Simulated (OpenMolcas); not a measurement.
**Dy³⁺ in Cs2NaYF6: CASSCF levels and susceptibility**

Aim: the ligand-field states of Dy³⁺ in this surrounding, its lowest levels with spin-orbit coupling and its magnetic susceptibility.

Method: state-averaged CASSCF, spin-orbit coupling by RASSI with atomic mean-field integrals. Code: OpenMolcas 26.06.

### Step 1. The system

- Species: Dy³⁺ (dysprosium, Z = 66, 63 electrons)
- Basis: ANO-RCC-VDZP [7s6p4d2f1g], 152 functions with the ligands
- Scalar Hamiltonian: DKH2, point nucleus
- Inactive shells: 1s 2s 2p 3s 3p 3d 4s 4p 4d 5s 5p of the metal, and all ligand shells
- Active space: 9 electrons in 7 orbitals (4f)
- Some configurations of this space: 4f9
- Orbitals: optimised for the highest spin of each parity, averaged over all roots

The outer shells:

4f9
```
4f [↑↓][↑↓][↑ ][↑ ][↑ ][↑ ][↑ ]
```

Dy³⁺ is taken with its 6 nearest fluoride ions at 2.178 Å, on the cation site of Cs2NaYF6 (a = 9.075 Å). The rest of the host is ab initio model potentials to 7.6 Å and point charges beyond; the distance is set by hand, nothing relaxes, and no local charge compensation is placed. Ligand basis ANO-RCC-VDZP.

```xyz
15

Dy    0.0000    0.0000    0.0000
F     2.1780    0.0000    0.0000
F     0.0000    2.1780    0.0000
F    -2.1780    0.0000    0.0000
F     0.0000   -2.1780    0.0000
F     0.0000    0.0000    2.1780
F     0.0000    0.0000   -2.1780
Cs    2.2687   -2.2687   -2.2687
Cs   -2.2687    2.2687    2.2687
Cs    2.2687   -2.2687    2.2687
Cs   -2.2687    2.2687   -2.2687
Cs    2.2687    2.2687   -2.2687
Cs   -2.2687   -2.2687    2.2687
Cs    2.2687    2.2687    2.2687
Cs   -2.2687   -2.2687   -2.2687
```

Each step is its own input file, run in one work folder so that later steps find the files of earlier ones. Labels, J, g values, rates, χT and fits are worked out afterwards by a script from the matrices that RASSI stores.

### Step 2. Basis and integrals

a.inp reads:

```
&GATEWAY
Basis set
Dy.ANO-RCC-VDZP.
Dy1 0.0 0.0 0.0 Angstrom
End of basis
Basis set
F.ANO-RCC-VDZP.
L1 2.178000 0.000000 0.000000 Angstrom
L2 0.000000 2.178000 0.000000 Angstrom
L3 0.000000 0.000000 2.178000 Angstrom
End of basis
Basis set
Cs.EMB-AIMP.Ruiperez.0s.0s.ECP.Cs2NaYF6.
PseudoCharge
* 16 symmetry-unique lattice sites within 7.6 angstrom
End of basis
Basis set
Na.EMB-AIMP.Ruiperez.0s.0s.ECP.Cs2NaYF6.
PseudoCharge
* 3 symmetry-unique lattice sites within 7.6 angstrom
End of basis
Basis set
F.EMB-AIMP.Ruiperez.0s.0s.ECP.Cs2NaYF6.
PseudoCharge
* 27 symmetry-unique lattice sites within 7.6 angstrom
End of basis
Basis set
Y.EMB-AIMP.Ruiperez.0s.0s.ECP.Cs2NaYF6.
PseudoCharge
* 6 symmetry-unique lattice sites within 7.6 angstrom
End of basis
Symmetry
XYZ
AngMom=0.0 0.0 0.0
AMFI
RICD
XField
1537 Angstrom 0
* Evjen-weighted lattice charges
&SEWARD
```

Run with:

```bash
OMP_NUM_THREADS=1 MOLCAS_MEM=2457 MOLCAS_PROJECT=a pymolcas a.inp > a.log
```

What it wrote:

```text
Basis set label: DY.ANO-RCC...7S6P4D2F1G.

      Electronic valence basis set:
      ------------------
      Associated Effective Charge  66.000000 au
      Associated Actual Charge     66.000000 au
      Nuclear Model: Point charge

      Shell  nPrim  nBasis  Cartesian Spherical Contaminant
         s      25       7        X
         p      22       6        X
         d      15       4                 X
         f      11       2                 X
         g       4       1                 X
                  Relativistic Douglas-Kroll-Hess integrals:
                    - DKH order of Hamiltonian: 2
                    - DKH order of Properties : 0
                  Atomic mean-field integrals
```

### Step 3. Reference wave functions, sextets, 21 roots

a.inp reads:

```
&RASSCF
FileOrb=start.orb
Symmetry=2
Spin=6
nActEl=9 0 0
Inactive=30 27
Ras2=0 7
CIRoot=21 21 1
SDav=21
CIMx=300
Iter=150 100
PrWF=0.3
OrbListing=Nothing
MaxOrb=0
LevShft=1.0
>>> COPY $Project.JobIph JOB001
```

start.orb holds start orbitals that the driver prepared beforehand, or those of the step before.

What it wrote:

```text
Wave function specifications:
      -----------------------------

      Number of closed shell electrons         114
      Number of electrons in active shells       9
      Max number of holes in RAS1 space          0
      Max nr of electrons in RAS3 space          0
      Number of inactive orbitals               57
      Number of active orbitals                  7
      Number of secondary orbitals              88
      Spin quantum number                      2.5
      State symmetry                             2
Orbital specifications:
      -----------------------

      Symmetry species                           1   2
                                                ag  au
      Frozen orbitals                            0   0
      Inactive orbitals                         30  27
      Active orbitals                            0   7
      RAS1 orbitals                              0   0
      RAS2 orbitals                              0   7
      RAS3 orbitals                              0   0
      Secondary orbitals                        48  40
      Deleted orbitals                           0   0
      Number of basis functions                 78  74
      Number of CSFs                            21
      Number of root(s) required                21
      Iter CI   SX   CI       RASSCF       Energy    max ROT     max BLB   max BLB  Level Ln srch  Step   QN
          iter iter root      energy       change     param      element    value   shift minimum  type update
 Nr of preliminary CI iterations:   1
      Total energies have been shifted. Add               -12000.00 au
        1   1    9    0  -744.21366663    0.00E+00  -5.27E-02   20  58 2 -3.17E-01*  1.32   0.00    SX    NO
        2   1   10    0  -744.90397363   -6.90E-01* -4.68E-02   30  33 1  1.68E-01*  0.79   0.00    SX    NO
        3   1    9    0  -745.00434439   -1.00E-01* -2.34E-02   30  33 1  8.52E-02*  0.83   0.00    SX    NO
        4   1   10    0  -745.02262481   -1.83E-02* -1.26E-02   30  33 1  4.31E-02*  0.72   0.00    SX    NO
        5   1    9    0  -745.02821475   -5.59E-03*  1.02E-02   30  33 1  2.57E-02*  0.77   0.91    QN   YES
        6   1    8    0  -745.03069667   -2.48E-03* -4.43E-03   30  33 1  7.50E-03*  0.74   1.38    QN   YES
        7   1    7    0  -745.03094574   -2.49E-04* -3.02E-04   10  42 2 -1.51E-03*  0.73   1.04    QN   YES
        8   1    7    0  -745.03095160   -5.86E-06* -1.44E-04   12  44 2 -5.29E-04*  0.73   1.48    LS   YES
        9   1    6    0  -745.03095230   -7.01E-07*  9.38E-05   14  50 1  1.82E-04*  0.73   1.02    QN   YES
       10   1    6    0  -745.03095258   -2.74E-07* -2.98E-05   27  44 2  8.09E-05   0.73   1.27    QN   YES
       11   1    5    0  -745.03095263   -5.29E-08*  1.55E-05   30  33 1  2.61E-05   0.73   1.27    QN   YES
       12   1    5    0  -745.03095265   -1.54E-08*  7.23E-06   30  33 1  1.53E-05   0.73   1.07    QN   YES
       13   1    4    0  -745.03095265   -1.30E-09   2.27E-06   30  33 1  4.44E-06   0.73   1.25    QN   YES
      Convergence after 13 iterations
       14   1    4    0  -745.03095265   -1.15E-10   2.27E-06   25  32 1  1.48E-06   0.73   1.25    QN   YES
      Natural orbitals and occupation numbers for root  1
      sym 2:   1.621147   1.328718   1.050135   1.050135   1.000000   1.621147   1.328718
      Natural orbitals and occupation numbers for root  2
      sym 2:   1.328718   1.328718   1.000000   1.621147   1.050135   1.050135   1.621147
      Natural orbitals and occupation numbers for root  3
      sym 2:   1.050231   1.328537   1.621231   1.000000   1.050231   1.328537   1.621231
::    RASSCF root number  1 Total energy: -12745.06697407
::    RASSCF root number  2 Total energy: -12745.06697407
::    RASSCF root number  3 Total energy: -12745.06697407
::    RASSCF root number  4 Total energy: -12745.06498177
::    RASSCF root number  5 Total energy: -12745.06498177
::    RASSCF root number  6 Total energy: -12745.06498177
::    RASSCF root number  7 Total energy: -12745.06361769
::    RASSCF root number  8 Total energy: -12745.06361769
::    RASSCF root number  9 Total energy: -12745.06323093
::    RASSCF root number 10 Total energy: -12745.06323093
::    RASSCF root number 11 Total energy: -12745.06323093
::    RASSCF root number 12 Total energy: -12745.03174103
::    RASSCF root number 13 Total energy: -12745.03174103
::    RASSCF root number 14 Total energy: -12745.03174103
::    RASSCF root number 15 Total energy: -12745.03043429
::    RASSCF root number 16 Total energy: -12745.03043429
::    RASSCF root number 17 Total energy: -12745.03043429
::    RASSCF root number 18 Total energy: -12745.02938495
::    RASSCF root number 19 Total energy: -12744.90709968
::    RASSCF root number 20 Total energy: -12744.90709968
::    RASSCF root number 21 Total energy: -12744.90709968
```

### Step 4. CASSCF: quartets, 162 roots

a.inp reads:

```
&RASSCF
FileOrb=start.orb
Symmetry=2
Spin=4
nActEl=9 0 0
Inactive=30 27
Ras2=0 7
CIRoot=162 162 1
SDav=224
CIMx=300
Iter=150 100
PrWF=0.3
OrbListing=Nothing
MaxOrb=0
CIOnly
LevShft=1.0
>>> COPY $Project.JobIph JOB002
```

What it wrote:

```text
Wave function specifications:
      -----------------------------

      Number of closed shell electrons         114
      Number of electrons in active shells       9
      Max number of holes in RAS1 space          0
      Max nr of electrons in RAS3 space          0
      Number of inactive orbitals               57
      Number of active orbitals                  7
      Number of secondary orbitals              88
      Spin quantum number                      1.5
      State symmetry                             2
Orbital specifications:
      -----------------------

      Symmetry species                           1   2
                                                ag  au
      Frozen orbitals                            0   0
      Inactive orbitals                         30  27
      Active orbitals                            0   7
      RAS1 orbitals                              0   0
      RAS2 orbitals                              0   7
      RAS3 orbitals                              0   0
      Secondary orbitals                        48  40
      Deleted orbitals                           0   0
      Number of basis functions                 78  74
      Number of CSFs                           224
      Number of root(s) required               162
      Iter CI   SX   CI       RASSCF       Energy    max ROT     max BLB   max BLB  Level Ln srch  Step   QN
          iter iter root      energy       change     param      element    value   shift minimum  type update
 Nr of preliminary CI iterations:   1
        1   1    0    0-12744.89405989    0.00E+00   0.00E+00   30  37 2 -1.26E-02*  0.00   0.00    SX    NO
      Natural orbitals and occupation numbers for root  1
      sym 2:   1.384520   1.474577   1.114350   1.043618   1.226660   1.367489   1.388786
      Natural orbitals and occupation numbers for root  2
      sym 2:   1.130942   1.474577   1.387137   1.389984   1.036272   1.215858   1.365230
      Natural orbitals and occupation numbers for root  3
      sym 2:   1.344479   1.449048   1.136661   0.938537   1.136793   1.545307   1.449175
::    RASSCF root number  1 Total energy: -12744.95396116
::    RASSCF root number  2 Total energy: -12744.95396116
::    RASSCF root number  3 Total energy: -12744.95393038
::    RASSCF root number  4 Total energy: -12744.95393038
::    RASSCF root number  5 Total energy: -12744.95393038
::    RASSCF root number  6 Total energy: -12744.95353372
::    RASSCF root number  7 Total energy: -12744.95353372
::    RASSCF root number  8 Total energy: -12744.95353372
::    RASSCF root number  9 Total energy: -12744.95348190
::    RASSCF root number 10 Total energy: -12744.95342680
::    RASSCF root number 11 Total energy: -12744.95342680
::    RASSCF root number 12 Total energy: -12744.95342680
::    RASSCF root number 13 Total energy: -12744.95269361
::    RASSCF root number 14 Total energy: -12744.95269361
::    RASSCF root number 15 Total energy: -12744.95269361
::    RASSCF root number 16 Total energy: -12744.95222954
::    RASSCF root number 17 Total energy: -12744.95222954
::    RASSCF root number 18 Total energy: -12744.95222954
::    RASSCF root number 19 Total energy: -12744.95159733
::    RASSCF root number 20 Total energy: -12744.95109046
::    RASSCF root number 21 Total energy: -12744.95109046
::    RASSCF root number 22 Total energy: -12744.95109046
::    RASSCF root number 23 Total energy: -12744.95085069
::    RASSCF root number 24 Total energy: -12744.95085069
::    RASSCF root number 25 Total energy: -12744.95085069
::    RASSCF root number 26 Total energy: -12744.95035263
::    RASSCF root number 27 Total energy: -12744.95035263
::    RASSCF root number 28 Total energy: -12744.95022335
::    RASSCF root number 29 Total energy: -12744.95022335
::    RASSCF root number 30 Total energy: -12744.95022335
```

CIOnly: the orbitals of an earlier block are kept, and only the CI is solved.

### Step 5. CASSCF: doublets, 162 roots

a.inp reads:

```
&RASSCF
FileOrb=start.orb
Symmetry=2
Spin=2
nActEl=9 0 0
Inactive=30 27
Ras2=0 7
CIRoot=162 162 1
SDav=490
CIMx=300
Iter=150 100
PrWF=0.3
OrbListing=Nothing
MaxOrb=0
CIOnly
LevShft=1.0
>>> COPY $Project.JobIph JOB003
```

What it wrote:

```text
Wave function specifications:
      -----------------------------

      Number of closed shell electrons         114
      Number of electrons in active shells       9
      Max number of holes in RAS1 space          0
      Max nr of electrons in RAS3 space          0
      Number of inactive orbitals               57
      Number of active orbitals                  7
      Number of secondary orbitals              88
      Spin quantum number                      0.5
      State symmetry                             2
Orbital specifications:
      -----------------------

      Symmetry species                           1   2
                                                ag  au
      Frozen orbitals                            0   0
      Inactive orbitals                         30  27
      Active orbitals                            0   7
      RAS1 orbitals                              0   0
      RAS2 orbitals                              0   7
      RAS3 orbitals                              0   0
      Secondary orbitals                        48  40
      Deleted orbitals                           0   0
      Number of basis functions                 78  74
      Number of CSFs                           490
      Number of root(s) required               162
      Iter CI   SX   CI       RASSCF       Energy    max ROT     max BLB   max BLB  Level Ln srch  Step   QN
          iter iter root      energy       change     param      element    value   shift minimum  type update
 Nr of preliminary CI iterations:   1
        1   1    0    0-12744.85987660    0.00E+00   0.00E+00   30  37 2 -1.61E-02*  0.00   0.00    SX    NO
      Natural orbitals and occupation numbers for root  1
      sym 2:   1.467713   1.334249   1.084936   1.178494   1.030848   1.394408   1.509352
      Natural orbitals and occupation numbers for root  2
      sym 2:   1.108036   1.334249   1.449815   1.019694   1.165697   1.517905   1.404604
      Natural orbitals and occupation numbers for root  3
      sym 2:   1.200180   1.386522   1.416931   0.893546   1.186734   1.504781   1.411306
::    RASSCF root number  1 Total energy: -12744.89791304
::    RASSCF root number  2 Total energy: -12744.89791304
::    RASSCF root number  3 Total energy: -12744.89785233
::    RASSCF root number  4 Total energy: -12744.89785233
::    RASSCF root number  5 Total energy: -12744.89785233
::    RASSCF root number  6 Total energy: -12744.89769666
::    RASSCF root number  7 Total energy: -12744.89605764
::    RASSCF root number  8 Total energy: -12744.89605764
::    RASSCF root number  9 Total energy: -12744.89605764
::    RASSCF root number 10 Total energy: -12744.89581050
::    RASSCF root number 11 Total energy: -12744.89581050
::    RASSCF root number 12 Total energy: -12744.89581050
::    RASSCF root number 13 Total energy: -12744.89527938
::    RASSCF root number 14 Total energy: -12744.89527938
::    RASSCF root number 15 Total energy: -12744.89525931
::    RASSCF root number 16 Total energy: -12744.89525931
::    RASSCF root number 17 Total energy: -12744.89525931
::    RASSCF root number 18 Total energy: -12744.89009183
::    RASSCF root number 19 Total energy: -12744.89009183
::    RASSCF root number 20 Total energy: -12744.89009183
::    RASSCF root number 21 Total energy: -12744.88994152
::    RASSCF root number 22 Total energy: -12744.88994152
::    RASSCF root number 23 Total energy: -12744.88994152
::    RASSCF root number 24 Total energy: -12744.88837802
::    RASSCF root number 25 Total energy: -12744.88815826
::    RASSCF root number 26 Total energy: -12744.88815826
::    RASSCF root number 27 Total energy: -12744.88815826
::    RASSCF root number 28 Total energy: -12744.88798655
::    RASSCF root number 29 Total energy: -12744.88798655
::    RASSCF root number 30 Total energy: -12744.88749075
```

CIOnly: the orbitals of an earlier block are kept, and only the CI is solved.

[end of part 1 of 2]

The OpenMolcas run behind this (15 atoms in its input) took 1.8 min on one thread of Arm Neoverse V1. The machine was shared, so the time is rough.
